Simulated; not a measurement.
# KIr3: a trial structure relaxed

Where does KIr3 go from the start given, Cu3Au (L1_2) type (Pm-3m, No. 221)?

Computed with an electronic-structure code (DFT PBE, scalar-relativistic, plane waves, PAW, unless a step's input says otherwise).

## 1. The structure to begin with

It takes space group Pm-3m (No. 221, cubic). The conventional cell has a = 4.220 Å, b = 4.220 Å, c = 4.220 Å, α = 90.00°, β = 90.00°, γ = 90.00°. Around K (site symmetry m-3m) lie 12 Ir at 2.98 Å. Around Ir (site symmetry 4/mmm) lie 4 K at 2.98 Å and 8 Ir at 2.98 Å.

As a file:

```cif
data_structure
_symmetry_space_group_name_H-M 'Pm-3m'
_symmetry_Int_Tables_number 221
_cell_length_a 4.2199
_cell_length_b 4.2199
_cell_length_c 4.2199
_cell_angle_alpha 90.000
_cell_angle_beta 90.000
_cell_angle_gamma 90.000
_cell_volume 75.15
loop_
_atom_site_label
_atom_site_type_symbol
_atom_site_symmetry_multiplicity
_atom_site_Wyckoff_symbol
_atom_site_fract_x
_atom_site_fract_y
_atom_site_fract_z
_atom_site_occupancy
K1 K 1 a 0.00000 0.00000 0.00000 1
Ir1 Ir 3 c 0.00000 0.50000 0.50000 1
```

This is candidate A: Cu3Au (L1_2) type (Pm-3m, No. 221).

## 2. Quick check of gap, pressure and forces (candidate A)

Contents of input.yaml:

```yaml
crystal:
  lattice:
    - [4.2198909408, 0.0, 0.0]
    - [0.0, 4.2198909408, 0.0]
    - [0.0, 0.0, 4.2198909408]
  atoms:
    - { symbol: K, position: [0.0, 0.0, 0.0] }
    - { symbol: Ir, position: [0.0, 0.5, 0.5] }
    - { symbol: Ir, position: [0.5, 0.0, 0.5] }
    - { symbol: Ir, position: [0.5, 0.5, 0.0] }
basis:
  ecutwfc: 420
kpoints:
  mp_grid: { grid: [4, 4, 4] }
hamiltonian:
  xc: pbe
scf:
  occupations: { method: gaussian, width: 0.1 }
  lower_state_search: "off"
output:
  forces: true
  stress: true
  eigenvalues: true
```

Started as:

```
$ dft run input.yaml --threads 1 --pin off --max-ram 2560MiB --backend cpu --events-out ev --progress --plain --runs-dir out
```

Output, cut to the lines that bear on the results:

```text
Warning: RAYON_NUM_THREADS=1 ignored (pool sized by the plan → 1); use --threads N
[...]
Pseudopotentials: kind: paw
Pseudopotential: K, paw, valence charge 9, recommended cutoff 420 eV (normal), K.paw
Pseudopotential: Ir, paw, valence charge 17, recommended cutoff 420 eV (normal), Ir.paw
Functional definition: PBE
[...]
Crystal: 4 atoms, lattice volume = 75.146 Å³
Basis set: ecut = 420 eV, 1419 PW (Γ), exchange–correlation on 60×60×60 points (8 copies of the dense FFT grid, shifted against one another)
Bands: 36, of which v1, the nominal top of the filled ones, is band 30 counted from 1 (29 counted from 0)
Symmetry: 48 space group operations
Space group: Pm-3m (ITA 221), of the structure as read, at distance tolerance 4.2e-5 Å
[...]
SCF converged after 6 iterations
Free energy (F): -37338.314814 eV
[...]
E sigma→0 (E₀):  -37338.300219 eV
Entropy (-TS):   -0.029189 eV (-7.297 meV/atom)
Fermi energy:    15.224434 eV
[...]
--- Forces (eV/Å), atoms counted from 1 ---
  atom   1  K     -0.00000000    -0.00000000    -0.00000000
  atom   2  Ir     0.00000000     0.00000000     0.00000000
  atom   3  Ir     0.00000000    -0.00000000    -0.00000000
  atom   4  Ir    -0.00000000     0.00000000     0.00000000
[...]
--- Stress (GPa, compression-positive) ---
      -12.729527       0.000000      -0.000000
        0.000000     -12.729527      -0.000000
       -0.000000      -0.000000     -12.729527
  P = ⅓ Tr σ = -12.7295 GPa (-127.295 kbar)
--- Band table (eV; the first three rows and the last of 10) ---
[...]
```

It took 1.3 s on 1 thread of Arm Neoverse V2, shared host; peak memory 0.3 GiB.

Read-out: pressure -12.7 GPa, largest force 0.00 eV/Å, gap on this mesh none (metal). Stress or forces are large, so a loose relaxation on a coarse mesh comes first.

## 3. Rough relaxation on the coarse mesh (candidate A)

Changes to input.yaml since step 2:

```diff
@@ -23 +23,6 @@
   eigenvalues: true
+relax:
+  adjacent_minimum: "off"
+  f_tol: 0.04
+  max_steps: 70
+  cell: { stress_tol: 0.4 }
```

Started as:

```
$ dft run input.yaml --threads 1 --pin off --max-ram 2560MiB --backend cpu --events-out ev --progress --plain --runs-dir out
```

Output:

```text
Warning: RAYON_NUM_THREADS=1 ignored (pool sized by the plan → 1); use --threads N
Engine: dft, aarch64-unknown-linux-gnu
[... 4 set-up lines as earlier in the session ...]
  parameter kappa = 0.804
  parameter beta = 0.06672455060314922
  exchange = pbe_x(kappa = kappa, mu = beta*pi^2/3)
  correlation = pbe_c(beta = beta)
Crystal: 4 atoms, lattice volume = 75.146 Å³
Basis set: ecut = 420 eV, 1419 PW (Γ), exchange–correlation on 60×60×60 points (8 copies of the dense FFT grid, shifted against one another)
Bands: 36, of which v1, the nominal top of the filled ones, is band 30 counted from 1 (29 counted from 0)
[... 2 set-up lines as earlier in the session ...]
k-points: 10 of 64
Non-local potential: K, projectors of the file, l = 0: 3, l = 1: 2, l = 2: 2
Non-local potential: Ir, projectors of the file, l = 0: 3, l = 1: 2, l = 2: 2, l = 3: 1
PAW form: soft (Blöchl's): semilocal exchange-correlation on the pseudo side does not see the compensation charge
PAW one-centre angular grid: K, 110 points (default); XC on 64 Gauss nodes
PAW one-centre angular grid: Ir, 590 points (default); XC on 64 Gauss nodes
Initial density: superposition of atomic densities (neutral atoms: chi_scale 0, normalization atom), corrected by the library's trained network
Initial wavefunctions: pseudopotential atomic-orbital guess
Functional: x = pbe(κ = 0.804, μ = 0.2195149727645171), c = pbe(β = 0.06672455060314922)
SCF iter   1: F=—  HF=-37338.314708 eV  |F-HF|=—  |Δ(HF+E_count)|=         —  Δρ=5.05e-3  dr2=5.70e-3  ethr=1.77e-3  ⟨swp⟩=5.7  Hψ=1309  notcnv=0
preconditioner: auto → Kerker (q_TF=auto, 2.628 Å⁻¹)  [metal: Δε(μ)=0.094 eV  Ē_g=6.455 eV  σ=0.100 eV  W_gap=0.42  n_scr=26 (ndim 8)  ℏωp=25.0 eV  f_vac=0.000  D(μ)=5.85/eV (n_scr^D=80)]
SCF iter   2: F=—  HF=-37338.314944 eV  |F-HF|=—  |Δ(HF+E_count)|=   2.36e-4  Δρ=2.67e-3  dr2=1.79e-3  ethr=9.50e-6  ⟨swp⟩=2.0  Hψ=501  notcnv=0
SCF iter   3: F=—  HF=-37338.314840 eV  |F-HF|=—  |Δ(HF+E_count)|=   1.04e-4  Δρ=3.14e-4  dr2=5.83e-5  ethr=2.99e-6  ⟨swp⟩=2.1  Hψ=470  notcnv=0
SCF iter   4: F=—  HF=-37338.314813 eV  |F-HF|=—  |Δ(HF+E_count)|=   2.69e-5  Δρ=9.84e-5  dr2=6.95e-6  ethr=9.72e-8  ⟨swp⟩=2.7  Hψ=510  notcnv=0
SCF iter   5: F=—  HF=-37338.314813 eV  |F-HF|=—  |Δ(HF+E_count)|=   1.24e-8  Δρ=2.55e-5  dr2=5.09e-7  ethr=1.16e-8  ⟨swp⟩=2.3  Hψ=491  notcnv=0
SCF iter   6: F=-37338.314814 eV  HF=-37338.314814 eV  |F-HF|=2.98e-9  |Δ(HF+E_count)|=   5.65e-8  Δρ=5.53e-6  dr2=2.19e-8  ethr=1.67e-10  ⟨swp⟩=6.7  Hψ=1344  notcnv=0
SCF 1 converged in 6 iterations: F = -37338.314814 eV  dr2 = 2.19e-8
relax step   1: F+E_penalty+E_count = -37338.31481350 eV  Δ(F+E_penalty+E_count) = +0.000e0 eV  max|allowed force component| = 3.032e-28 eV/Å  Δτ_max = 0.0000 Å  P = -12.730 GPa  Ω = 75.146 Å³  (6 SCF iters, dr2 threshold 1.00e-7 eV, accepted)
Crystal: 4 atoms, lattice volume = 64.683 Å³
Basis set: ecut = 420 eV, 1237 PW (Γ), exchange–correlation on 60×60×60 points (8 copies of the dense FFT grid, shifted against one another)
Initial density: handed on by an earlier stage of this run
Initial wavefunctions: those handed on with the density
iter 1 solved again at ethr=1.09e-4 eV; its pass at ethr=3.10e-3 eV (dr2=6.51e-2 eV) is discarded
SCF iter   1: F=—  HF=-37338.616215 eV  |F-HF|=—  |Δ(HF+E_count)|=         —  Δρ=9.64e-3  dr2=6.59e-2  ethr=1.09e-4  ⟨swp⟩=1.0  Hψ=1866  notcnv=0
preconditioner: auto → Resta (q_TF=auto, 2.694 Å⁻¹)  ε∞=14.7  [insulator: Δε(μ)=0.118 eV  Ē_g=7.272 eV  σ=0.100 eV  W_gap=0.57  n_scr=18 (ndim 8)  ℏωp=26.9 eV  f_vac=0.000  D(μ)=3.95/eV (n_scr^D=32)  ε∞_Penn≈14.7]
SCF iter   2: F=—  HF=-37338.604233 eV  |F-HF|=—  |Δ(HF+E_count)|=   1.20e-2  Δρ=4.75e-3  dr2=1.70e-2  ethr=1.09e-4  ⟨swp⟩=1.3  Hψ=364  notcnv=0
preconditioner: auto → Kerker (q_TF=auto, 2.694 Å⁻¹)  [metal: Δε(μ)=0.103 eV  Ē_g=7.262 eV  σ=0.100 eV  W_gap=0.50  n_scr=18 (ndim 8)  ℏωp=26.9 eV  f_vac=0.000  D(μ)=4.36/eV (n_scr^D=32)]
SCF iter   3: F=—  HF=-37338.600620 eV  |F-HF|=—  |Δ(HF+E_count)|=   3.61e-3  Δρ=9.15e-4  dr2=6.89e-4  ethr=2.84e-5  ⟨swp⟩=2.0  Hψ=477  notcnv=0
SCF iter   4: F=—  HF=-37338.600393 eV  |F-HF|=—  |Δ(HF+E_count)|=   2.27e-4  Δρ=2.36e-4  dr2=6.09e-5  ethr=1.15e-6  ⟨swp⟩=2.0  Hψ=486  notcnv=0
SCF iter   5: F=—  HF=-37338.600359 eV  |F-HF|=—  |Δ(HF+E_count)|=   3.49e-5  Δρ=7.97e-5  dr2=2.88e-6  ethr=1.01e-7  ⟨swp⟩=2.0  Hψ=496  notcnv=0
SCF iter   6: F=-37338.600358 eV  HF=-37338.600358 eV  |F-HF|=4.45e-9  |Δ(HF+E_count)|=   3.39e-7  Δρ=1.42e-5  dr2=9.15e-8  ethr=6.67e-10  ⟨swp⟩=5.2  Hψ=1438  notcnv=0
SCF 2 converged in 6 iterations: F = -37338.600358 eV  dr2 = 9.15e-8
relax step   2: F+E_penalty+E_count = -37338.60035826 eV  Δ(F+E_penalty+E_count) = -2.855e-1 eV  max|allowed force component| = 7.770e-29 eV/Å  Δτ_max = 0.0000 Å  P = +7.221 GPa  Ω = 64.683 Å³  energy of the carried Pulay correction = +2.635e-3 eV  (6 SCF iters, dr2 threshold 4.00e-7 eV, accepted)
Crystal: 4 atoms, lattice volume = 68.115 Å³
Basis set: ecut = 420 eV, 1357 PW (Γ), exchange–correlation on 60×60×60 points (8 copies of the dense FFT grid, shifted against one another)
iter 1 solved again at ethr=1.24e-5 eV; its pass at ethr=3.10e-3 eV (dr2=7.45e-3 eV) is discarded
SCF iter   1: F=—  HF=-37338.657447 eV  |F-HF|=—  |Δ(HF+E_count)|=         —  Δρ=3.27e-3  dr2=7.68e-3  ethr=1.24e-5  ⟨swp⟩=1.1  Hψ=1618  notcnv=0
preconditioner: auto → Kerker (q_TF=auto, 2.671 Å⁻¹)  [metal: Δε(μ)=0.093 eV  Ē_g=6.939 eV  σ=0.100 eV  W_gap=0.42  n_scr=26 (ndim 8)  ℏωp=26.2 eV  f_vac=0.000  D(μ)=5.25/eV (n_scr^D=56)]
SCF iter   2: F=—  HF=-37338.656296 eV  |F-HF|=—  |Δ(HF+E_count)|=   1.15e-3  Δρ=1.70e-3  dr2=2.32e-3  ethr=1.24e-5  ⟨swp⟩=1.1  Hψ=362  notcnv=0
SCF iter   3: F=—  HF=-37338.655863 eV  |F-HF|=—  |Δ(HF+E_count)|=   4.33e-4  Δρ=3.17e-4  dr2=1.19e-4  ethr=3.86e-6  ⟨swp⟩=2.0  Hψ=472  notcnv=0
SCF iter   4: F=—  HF=-37338.655804 eV  |F-HF|=—  |Δ(HF+E_count)|=   5.85e-5  Δρ=9.84e-5  dr2=1.23e-5  ethr=1.99e-7  ⟨swp⟩=2.0  Hψ=478  notcnv=0
SCF iter   5: F=—  HF=-37338.655801 eV  |F-HF|=—  |Δ(HF+E_count)|=   3.20e-6  Δρ=3.34e-5  dr2=6.28e-7  ethr=2.05e-8  ⟨swp⟩=2.0  Hψ=491  notcnv=0
SCF iter   6: F=-37338.655801 eV  HF=-37338.655801 eV  |F-HF|=5.17e-10  |Δ(HF+E_count)|=   1.87e-8  Δρ=7.84e-6  dr2=3.10e-8  ethr=6.67e-10  ⟨swp⟩=5.0  Hψ=1347  notcnv=0
SCF 3 converged in 6 iterations: F = -37338.655801 eV  dr2 = 3.10e-8
relax step   3: F+E_penalty+E_count = -37338.65580091 eV  Δ(F+E_penalty+E_count) = -5.544e-2 eV  max|allowed force component| = 6.327e-30 eV/Å  Δτ_max = 0.0000 Å  P = -1.511 GPa  Ω = 68.115 Å³  energy of the carried Pulay correction = +1.728e-3 eV  (6 SCF iters, dr2 threshold 4.00e-7 eV, accepted)
Crystal: 4 atoms, lattice volume = 67.495 Å³
iter 1 solved again at ethr=3.37e-7 eV; its pass at ethr=3.10e-3 eV (dr2=2.02e-4 eV) is discarded
SCF iter   1: F=—  HF=-37338.659221 eV  |F-HF|=—  |Δ(HF+E_count)|=         —  Δρ=5.90e-4  dr2=2.55e-4  ethr=3.37e-7  ⟨swp⟩=2.0  Hψ=1599  notcnv=0
preconditioner: auto → Kerker (q_TF=auto, 2.675 Å⁻¹)  [metal: Δε(μ)=0.074 eV  Ē_g=7.011 eV  σ=0.100 eV  W_gap=0.37  n_scr=26 (ndim 8)  ℏωp=26.4 eV  f_vac=0.000  D(μ)=4.82/eV (n_scr^D=56)]
SCF iter   2: F=—  HF=-37338.659173 eV  |F-HF|=—  |Δ(HF+E_count)|=   4.80e-5  Δρ=3.02e-4  dr2=7.43e-5  ethr=3.37e-7  ⟨swp⟩=1.3  Hψ=368  notcnv=0
SCF iter   3: F=—  HF=-37338.659158 eV  |F-HF|=—  |Δ(HF+E_count)|=   1.53e-5  Δρ=5.77e-5  dr2=4.33e-6  ethr=1.24e-7  ⟨swp⟩=2.0  Hψ=468  notcnv=0
iter 4 did not close the SCF: its close was put off for the readings that it lacked (scf_convergence_deferred on its scf_iter line)
SCF iter   4: F=-37338.659156 eV  HF=-37338.659156 eV  |F-HF|=2.14e-7  |Δ(HF+E_count)|=   1.52e-6  Δρ=1.77e-5  dr2=3.66e-7  ethr=7.21e-9  ⟨swp⟩=2.0  Hψ=480  notcnv=0
iter 5 did not close the SCF: its close was put off for the readings that it lacked (scf_convergence_deferred on its scf_iter line)
SCF iter   5: F=-37338.659156 eV  HF=-37338.659156 eV  |F-HF|=9.53e-10  |Δ(HF+E_count)|=   9.56e-8  Δρ=3.53e-6  dr2=5.90e-9  ethr=6.09e-10  ⟨swp⟩=2.0  Hψ=495  notcnv=0
SCF iter   6: F=-37338.659156 eV  HF=-37338.659156 eV  |F-HF|=4.37e-11  |Δ(HF+E_count)|=   1.75e-9  Δρ=7.09e-7  dr2=2.63e-10  ethr=9.83e-12  ⟨swp⟩=1.0  Hψ=1021  notcnv=0
SCF 4 converged in 6 iterations: F = -37338.659156 eV  dr2 = 2.63e-10
relax step   4: F+E_penalty+E_count = -37338.65915613 eV  Δ(F+E_penalty+E_count) = -3.355e-3 eV  max|allowed force component| = 2.255e-29 eV/Å  Δτ_max = 0.0000 Å  P = -0.127 GPa  Ω = 67.495 Å³  energy of the carried Pulay correction = +1.888e-3 eV  (6 SCF iters, dr2 threshold 4.00e-7 eV, accepted)
Initial wavefunctions: pseudopotential atomic-orbital guess (no wavefunctions were taken with the density)
iter 1 solved again at ethr=5.18e-8 eV; its pass at ethr=3.10e-3 eV (dr2=3.11e-5 eV) is discarded
SCF iter   1: F=—  HF=-37338.656514 eV  |F-HF|=—  |Δ(HF+E_count)|=         —  Δρ=2.92e-4  dr2=8.84e-6  ethr=5.18e-8  ⟨swp⟩=3.1  Hψ=2238  notcnv=0
preconditioner: auto → Kerker (q_TF=auto, 2.675 Å⁻¹)  [metal: Δε(μ)=0.071 eV  Ē_g=7.009 eV  σ=0.100 eV  W_gap=0.35  n_scr=26 (ndim 8)  ℏωp=26.4 eV  f_vac=0.000  D(μ)=4.88/eV (n_scr^D=56)]
SCF iter   2: F=—  HF=-37338.656507 eV  |F-HF|=—  |Δ(HF+E_count)|=   6.44e-6  Δρ=1.52e-4  dr2=2.26e-6  ethr=1.47e-8  ⟨swp⟩=1.1  Hψ=392  notcnv=0
SCF iter   3: F=—  HF=-37338.656507 eV  |F-HF|=—  |Δ(HF+E_count)|=   5.33e-7  Δρ=6.25e-6  dr2=3.86e-9  ethr=3.76e-9  ⟨swp⟩=3.0  Hψ=656  notcnv=0
iter 4 did not close the SCF: its close was put off for the readings that it lacked (scf_convergence_deferred on its scf_iter line)
SCF iter   4: F=-37338.656507 eV  HF=-37338.656507 eV  |F-HF|=1.24e-10  |Δ(HF+E_count)|=   6.56e-9  Δρ=1.05e-6  dr2=3.06e-10  ethr=6.43e-12  ⟨swp⟩=2.0  Hψ=642  notcnv=0
iter 5 did not close the SCF: its close was put off for the readings that it lacked (scf_convergence_deferred on its scf_iter line)
SCF iter   5: F=-37338.656507 eV  HF=-37338.656507 eV  |F-HF|=1.46e-11  |Δ(HF+E_count)|=  1.38e-10  Δρ=1.25e-7  dr2=9.19e-12  ethr=1.00e-12  ⟨swp⟩=1.0  Hψ=360  notcnv=0
SCF iter   6: F=-37338.656507 eV  HF=-37338.656507 eV  |F-HF|=7.28e-12  |Δ(HF+E_count)|=    0.00e0  Δρ=2.03e-8  dr2=2.73e-13  ethr=1.00e-12  ⟨swp⟩=1.3  Hψ=763  notcnv=0
SCF 5 converged in 6 iterations: F = -37338.656507 eV  dr2 = 2.73e-13
relax step   5: F+E_penalty+E_count = -37338.65650658 eV  Δ(F+E_penalty+E_count) = +2.650e-3 eV  max|allowed force component| = 8.645e-30 eV/Å  Δτ_max = 0.0000 Å  P = -0.100 GPa  Ω = 67.495 Å³  stress off target by 9.97e-2 GPa  SCF on the basis re-selected at this cell (its energy is not comparable with the rows above)  (6 SCF iters)
basis re-selected at this cell: Δ(F+E_penalty+E_count) = +2.650e-3 eV, ΔP = +0.028 GPa vs the last step (what re-selecting the basis moved, of the pressure what is left beyond the Pulay correction that the steps carried, after the strain that the cell walked since its last selection, with what the two solves' SCF thresholds leave and, on support functions, any second-order correction that the steps lacked; it is no measure of the basis error at this ecutwfc). This SCF's stress stands 9.97e-2 GPa from its target on what of the cell is left free (relax.cell.stress_tol is 4.00e-1 GPa) and its largest allowed force component is 8.64e-30 eV/Å (relax.f_tol is 4.00e-2 eV/Å): within both
SCF converged after 6 iterations
Free energy (F): -37338.656507 eV
Harris-Foulkes:  -37338.656507 eV  (|F-HF|=7.28e-12)
Internal energy: -37338.632117 eV  (E = F + TS)
E sigma→0 (E₀):  -37338.644312 eV
Entropy (-TS):   -0.024390 eV (-6.097 meV/atom)
Fermi energy:    17.586547 eV
--- Per-component energies (eV) ---
  E_band       = -551.688670
  E_kinetic    = 2125.046963
  E_local      = -4519.845204  (includes V_loc(G=0)·N_el)
  E_nonlocal   = 237.095450
  E_hartree    = 1697.243818
  E_xc         = -935.988771
  E_vxc        = -1060.981119  (∫ρ·V_xc dr)
  E_paw        = -28453.976118  (= ΣΔE_a)
  E_vpaw       = -727.492607  (= ΣTr[D̂ρ^β])
  E_aug_tail   = 0.000197  (compensation charges beyond the density's cutoff)
  E_ewald      = -7488.208452
  E_smearing   = -0.024390  (= −TS)
  E_closure    = -0.000000  (closes the sum)
  Σ components = -37338.656507   (vs F -37338.656507, Δ=0.00e0)
--- Forces (eV/Å), atoms counted from 1 ---
  atom   1  K      0.00000000     0.00000000     0.00000000
  atom   2  Ir    -0.00000000     0.00000000    -0.00000000
  atom   3  Ir    -0.00000000     0.00000000    -0.00000000
  atom   4  Ir    -0.00000000     0.00000000     0.00000000
  max |Σ_I F_I| component: 2.56e-29 eV/Å
--- Stress (GPa, compression-positive) ---
       -0.099691       0.000000       0.000000
        0.000000      -0.099691      -0.000000
        0.000000      -0.000000      -0.099691
  P = ⅓ Tr σ = -0.0997 GPa (-0.997 kbar)
--- Band table (eV; the first three rows and the last of 10) ---
  k-point 0: bands = ["-73.7944", "-73.7659", "-73.7659", "-30.8731", "-30.8731", "-30.8731", "-30.5576", "-30.5576", "-30.5576", "-30.5258", "-30.5258", "-30.5258", "-10.5509", "5.6943", "5.6943", "5.6943", "10.2064", "13.2291", "13.3231", "13.3231", "13.3766", "13.3766", "13.3766", "16.6571", "16.6571", "16.6571", "17.9685", "17.9685", "19.0389", "19.4298", "19.4298", "19.4298", "21.7879", "21.7879", "21.7879", "24.5147"]
  k-point 1: bands = ["-73.7908", "-73.7696", "-73.7659", "-30.8570", "-30.8570", "-30.8432", "-30.5655", "-30.5655", "-30.5601", "-30.5591", "-30.5346", "-30.5346", "-10.5333", "5.3649", "5.6413", "5.6413", "11.0217", "13.5714", "13.6955", "13.8438", "13.9090", "13.9090", "13.9402", "16.3267", "16.8393", "16.8393", "17.3494", "17.7027", "17.7027", "17.9423", "18.3957", "18.7470", "19.4315", "22.9642", "22.9642", "24.5159"]
  k-point 2: bands = ["-73.7849", "-73.7754", "-73.7659", "-30.8388", "-30.8388", "-30.8036", "-30.6042", "-30.5791", "-30.5791", "-30.5605", "-30.5396", "-30.5396", "-10.5155", "5.0814", "5.5899", "5.5899", "12.2293", "13.8184", "14.2735", "14.3903", "14.9637", "15.3399", "15.3399", "15.4124", "15.4124", "15.9488", "16.3705", "16.6715", "17.0682", "17.3009", "17.3009", "18.1446", "19.4331", "23.0712", "23.0712", "24.6641"]
  k-point 9: bands = ["-73.7754", "-73.7754", "-73.7754", "-31.0412", "-30.7026", "-30.7026", "-30.7026", "-30.6817", "-30.6817", "-30.4591", "-30.4591", "-30.4591", "-10.5066", "5.4973", "5.4973", "5.4973", "12.5097", "12.5097", "12.5097", "14.2377", "15.2998", "15.2998", "15.2998", "16.4169", "16.4169", "16.4169", "17.3187", "17.3187", "17.7704", "19.0254", "19.0254", "19.0254", "20.9028", "20.9028", "20.9028", "22.3838"]
--- Relaxed structure (4 steps of the walk, 4 accepted, 1 SCFs on fresh bases) ---
  F+E_penalty+E_count = -37338.65650658 eV   max|allowed force component| = 8.645e-30 eV/Å   (the final SCF, on the basis selected at the relaxed cell)
  cell:  # Å, volume = 67.4948 Å³
    - [4.071522097102704, -7.864213939581212e-34, 9.629649721936178e-34]
    - [-1.8456828633711008e-33, 4.071522097102704, -1.4444474582904269e-34]
    - [1.4765462906968807e-33, -1.4444474582904269e-34, 4.071522097102704]
  atoms:
    - { symbol: K, position: [-1.6401634153010062e-34, 2.7573761764403686e-35, -6.655735598294478e-36] }
    - { symbol: Ir, position: [2.0442616480620736e-35, 0.5, 0.5] }
    - { symbol: Ir, position: [0.5, -1.0459013083056717e-35, 0.5] }
    - { symbol: Ir, position: [0.5, 0.5, 4.75409685590155e-36] }
```

Wall time 6.9 s (1 thread of Arm Neoverse V2, shared host); peak memory 0.32 GiB.

The steps of the relaxation:

| step | E - E(step 1) (eV/cell) | largest force component (eV/Å) | pressure (GPa) | volume (Å³) |
| --- | --- | --- | --- | --- |
| 1 | 0.0000 | 0.0000 | -12.73 | 75.15 |
| 2 | -0.2855 | 0.0000 | 7.22 | 64.68 |
| 3 | -0.3410 | 0.0000 | -1.51 | 68.11 |
| 4 | -0.3443 | 0.0000 | -0.13 | 67.49 |
| 5 | -0.3417 | 0.0000 | -0.10 | 67.49 |

Step 1 is the start. Step 5 repeats the geometry before it on a plane-wave basis chosen anew for that cell, so its energy need not be comparable with the rows above.

|  | before | after | change |
| --- | --- | --- | --- |
| a (Å) | 4.220 | 4.072 | -3.5 % |
| b (Å) | 4.220 | 4.072 | -3.5 % |
| c (Å) | 4.220 | 4.072 | -3.5 % |
| volume (Å³/atom) | 18.79 | 16.87 | -10.2 % |
| shortest distance (Å) | 2.984 | 2.879 | -3.5 % |
| space group (0.01 Å) | Pm-3m | Pm-3m | same |

The run keeps the 48 symmetry operations of the start, so it could not have lowered the symmetry.

[end of part 1 of 3]
